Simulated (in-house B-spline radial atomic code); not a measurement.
# Np²¹⁺: polarisabilities and second-order correlation

How easily is Np²¹⁺ polarised, which shells carry the response, and how large is its correlation energy at second order?

Method: Dirac-Hartree-Fock, relativistic RPA and second-order many-body perturbation theory, no-pair Dirac-Coulomb, B-spline basis. Code: an in-house B-spline radial atomic code, version 1.

### Step 1. Starting point

* element: neptunium (Z = 93)
* charge: +21
* closed shells: [Xe] 4f14 5d3/2^4
* nucleus: mass number 237, rms radius 5.744 fm
* note: closed in jj coupling only

### Step 2. The run

Input settings, with the grid that the program derived:

```ini
basis_form = 2
Z = 93
core_configuration = [Xe] 4f14 5d-4
rms_radius = 5.743554869145866
mass_number = 237
speed_of_light = 137.035999084
box_radius = 3.796
lmax = 7
intervals = 57
virtual_cutoff = 216225.0
```

Run with:

```console
> python run_mb.py task.json out
```

The settings stand in task.json.

From the run's result record (rounded, not every field):

```text
{
  "status": "converged",
  "hf_energy [hartree]": -28693.688918,
  "orbitals [hartree]": [
    ["1s1/2", -4410.489],
    ["2s1/2", -848.26725],
    ["2p1/2", -817.94851],
    ["2p3/2", -669.28474],
    ["3s1/2", -230.80776],
    ["3p1/2", -217.05358],
    ["3p3/2", -182.31383],
    ["3d3/2", -160.7318],
    ["3d5/2", -153.71867],
    ["4s1/2", -73.273139],
    ["4p1/2", -67.031416],
    ["4p3/2", -57.713872],
    ["4d3/2", -47.757423],
    ["4d5/2", -45.933483],
    ["5s1/2", -28.831751],
    ["5p1/2", -26.339626],
    ["5p3/2", -23.499148],
    ["4f5/2", -32.836101],
    ["4f7/2", -32.346331],
    ["5d3/2", -19.711959]
  ],
  "breit [hartree]": 39.05797
}
```

Wall time 27 s (1 thread, shared host).

The record goes on with the response and the correlation energy; its parts follow in the order written.

The highest level is 5d3/2 at -536.4 eV, the deepest 1s1/2 at -120016 eV.

### Step 3. The dipole field

In the record:

```text
{
  "dipole_polarisability [bohr^3]": 0.3324148,
  "dipole_polarisability_uncoupled [bohr^3]": 0.3985305,
  "dipole_shielding": 0.775,
  "dipole_by_shell [bohr^3]": {
    "1s1/2": 1.43341e-08,
    "2s1/2": 1.35058e-07,
    "2p1/2": 3.16525e-07,
    "2p3/2": 6.37271e-07,
    "3s1/2": 1.24395e-06,
    "3p1/2": 2.67478e-06,
    "3p3/2": 6.16208e-06,
    "3d3/2": 1.45813e-05,
    "3d5/2": 2.94284e-05,
    "4s1/2": 2.83573e-05,
    "4p1/2": 3.73343e-05,
    "4p3/2": 0.000276448,
    "4d3/2": 0.000492917,
    "4d5/2": 0.00104748,
    "5s1/2": 0.00105919,
    "5p1/2": 0.00228251,
    "5p3/2": 0.146318,
    "4f5/2": 0.00462546,
    "4f7/2": 0.00827418,
    "5d3/2": 0.167918
  },
  "dipole_imaginary_frequency [hartree, au]": {
    "u": [0.0, 2.06, 5.16, 10.3, 15.5, 20.6, 31.0, 41.3, 51.6, 72.2, 103.0, 155.0, 206.0, 310.0, 516.0, 1030.0],
    "alpha": [0.3324144, 0.2957754, 0.1935257, 0.098251, 0.06047683, 0.04253992, 0.02509803, 0.01691641, 0.01224455, 0.007309547, 0.004100929, 0.002043361, 0.001238116, 0.0005903468, 0.0002273064, 5.975804e-05]
  },
  "dipole_real_frequency [hartree, bohr^3]": {"omega": [0.438, 0.876, 1.31, 1.75, 2.19, 2.63, 3.07, 3.5, 3.94], "alpha": [0.3343244, 0.3402104, 0.3504582, 0.3663042, 0.3893659, 0.4227249, 0.4723147, 0.5492601, 0.7009983]},
  "c6 [hartree bohr^6]": 0.5398168,
  "cauchy_s-4": 0.009890002,
  "trk_sum": 65.32182
}
```

At imaginary frequency the polarisability falls to half its static value near 6.6 hartree; at 0.9 of the first excitation energy it stands at 2.11 times the static value.

### Step 4. Quadrupole and octupole response

In the record:

```text
{
  "quadrupole_polarisability [bohr^5]": 0.2502634,
  "quadrupole_polarisability_uncoupled [bohr^5]": 0.1867569,
  "quadrupole_shielding": -8.85,
  "quadrupole_by_shell [bohr^5]": {
    "1s1/2": -1.33754e-10,
    "2s1/2": -2.63576e-09,
    "2p1/2": -9.3944e-09,
    "2p3/2": 3.30729e-10,
    "3s1/2": 4.01819e-09,
    "3p1/2": -2.0823e-07,
    "3p3/2": -1.28032e-07,
    "3d3/2": -4.44519e-07,
    "3d5/2": -6.46422e-10,
    "4s1/2": 1.42505e-05,
    "4p1/2": 1.82797e-05,
    "4p3/2": 0.000107436,
    "4d3/2": 0.000229584,
    "4d5/2": 0.000609423,
    "5s1/2": 0.0110525,
    "5p1/2": 0.0107607,
    "5p3/2": 0.0481868,
    "4f5/2": 0.000846142,
    "4f7/2": 0.00114995,
    "5d3/2": 0.177289
  },
  "quadrupole_imaginary_frequency [hartree, au]": {
    "u": [0.0, 2.06, 5.16, 10.3, 15.5, 20.6, 31.0, 41.3, 51.6, 72.2, 103.0, 155.0, 206.0, 310.0, 516.0, 1030.0],
    "alpha": [0.2502632, 0.1502651, 0.1149091, 0.06863316, 0.04247494, 0.02859345, 0.01528067, 0.009570362, 0.00656893, 0.003647778, 0.001910581, 0.0008855416, 0.0005126157, 0.0002311334, 8.462049e-05, 2.141086e-05]
  },
  "c8 [hartree bohr^8]": 1.576246,
  "octupole_polarisability [bohr^7]": 0.1402253,
  "octupole_polarisability_uncoupled [bohr^7]": 0.1274689,
  "octupole_by_shell [bohr^7]": {
    "3s1/2": 4.85666e-09,
    "3p1/2": 1.69737e-08,
    "3p3/2": 1.04882e-07,
    "3d3/2": 4.63002e-08,
    "3d5/2": 7.17337e-08,
    "4s1/2": 9.29458e-06,
    "4p1/2": 1.90598e-05,
    "4p3/2": 8.48304e-05,
    "4d3/2": 9.47667e-05,
    "4d5/2": 0.000194111,
    "5s1/2": 0.00813272,
    "5p1/2": 0.0133941,
    "5p3/2": 0.0391418,
    "4f5/2": 0.0004149,
    "4f7/2": 0.0006719,
    "5d3/2": 0.0780675
  }
}
```

### Step 5. Correlation by partial wave and pair

From the result record:

```text
{
  "second_order_energy [hartree]": {"by_l": [-0.03867523, -0.2896204, -0.8259903, -1.524427, -1.455835, -0.519299, -0.2398692, -0.1197482], "sum": -5.013464, "extrapolated": -5.258235, "direct": -6.511158},
  "pair_energies [hartree]": [
    ["1s1/2", "1s1/2", -0.0411872],
    ["2s1/2", "1s1/2", -0.0142601],
    ["2s1/2", "2s1/2", -0.00935736],
    ["2p1/2", "1s1/2", -0.0290269],
    ["2p1/2", "2s1/2", -0.0234548],
    ["2p1/2", "2p1/2", -0.0179445],
    ["2p3/2", "1s1/2", -0.0205985],
    ["2p3/2", "2s1/2", -0.0375429],
    ["2p3/2", "2p1/2", -0.0688175],
    ["2p3/2", "2p3/2", -0.0598508],
    ["3s1/2", "1s1/2", -0.00352623],
    ["3s1/2", "2s1/2", -0.0048639],
    ["3s1/2", "2p1/2", -0.00682879],
    ["3s1/2", "2p3/2", -0.012818],
    ["3s1/2", "3s1/2", -0.0043309],
    ["3p1/2", "1s1/2", -0.00669744],
    ["3p1/2", "2s1/2", -0.00786688],
    ["3p1/2", "2p1/2", -0.00803433],
    ["3p1/2", "2p3/2", -0.0198057],
    ["3p1/2", "3s1/2", -0.00993928],
    ["3p1/2", "3p1/2", -0.00605051],
    ["3p3/2", "1s1/2", -0.00506689],
    ["3p3/2", "2s1/2", -0.00988983],
    ["3p3/2", "2p1/2", -0.0166205],
    ["3p3/2", "2p3/2", -0.0294243],
    ["3p3/2", "3s1/2", -0.017802],
    ["3p3/2", "3p1/2", -0.0232045],
    ["3p3/2", "3p3/2", -0.0222266],
    ["3d3/2", "1s1/2", -0.000858231],
    ["3d3/2", "2s1/2", -0.0128802],
    ["3d3/2", "2p1/2", -0.0159466],
    ["3d3/2", "2p3/2", -0.0423943],
    ["3d3/2", "3s1/2", -0.0197185],
    ["3d3/2", "3p1/2", -0.0249371],
    ["3d3/2", "3p3/2", -0.0490313],
    ["3d3/2", "3d3/2", -0.0467163],
    ["3d5/2", "1s1/2", -0.000857475],
    ["3d5/2", "2s1/2", -0.0162678],
    ["3d5/2", "2p1/2", -0.0188192],
    ["3d5/2", "2p3/2", -0.0544842],
    "... 170 more rows left out ..."
  ]
}
```

Share of the summed energy by partial wave: s 0.8 %, p 5.8 %, d 16.5 %, f 30.4 %, g 29.0 %, h 10.4 %, i 4.8 %, k 2.4 %.

### Step 6. Summary of results

| quantity | value |
| --- | --- |
| dipole polarisability | 0.3324 bohr³ |
| without coupling | 0.3985 bohr³ |
| quadrupole polarisability | 0.2503 bohr⁵ |
| C6 of a like pair | 0.5398 hartree bohr⁶ |
| dipole shielding | 0.775 |
| second-order energy, extrapolated | -5.2582 hartree (-1.99 eV an electron) |

What this shows: The 5d3/2 subshell carries 51 % of the dipole polarisability of 0.332 bohr³. Coupling the response lowers it by 17 % against the uncoupled value. The dipole shielding factor is near N/Z = 0.774, as the balance of forces on the electrons requires. Among the pairs 4f7/2–4f5/2 weighs most (7 % of the sum), and the extrapolated tail is 4.9 % of the sum.
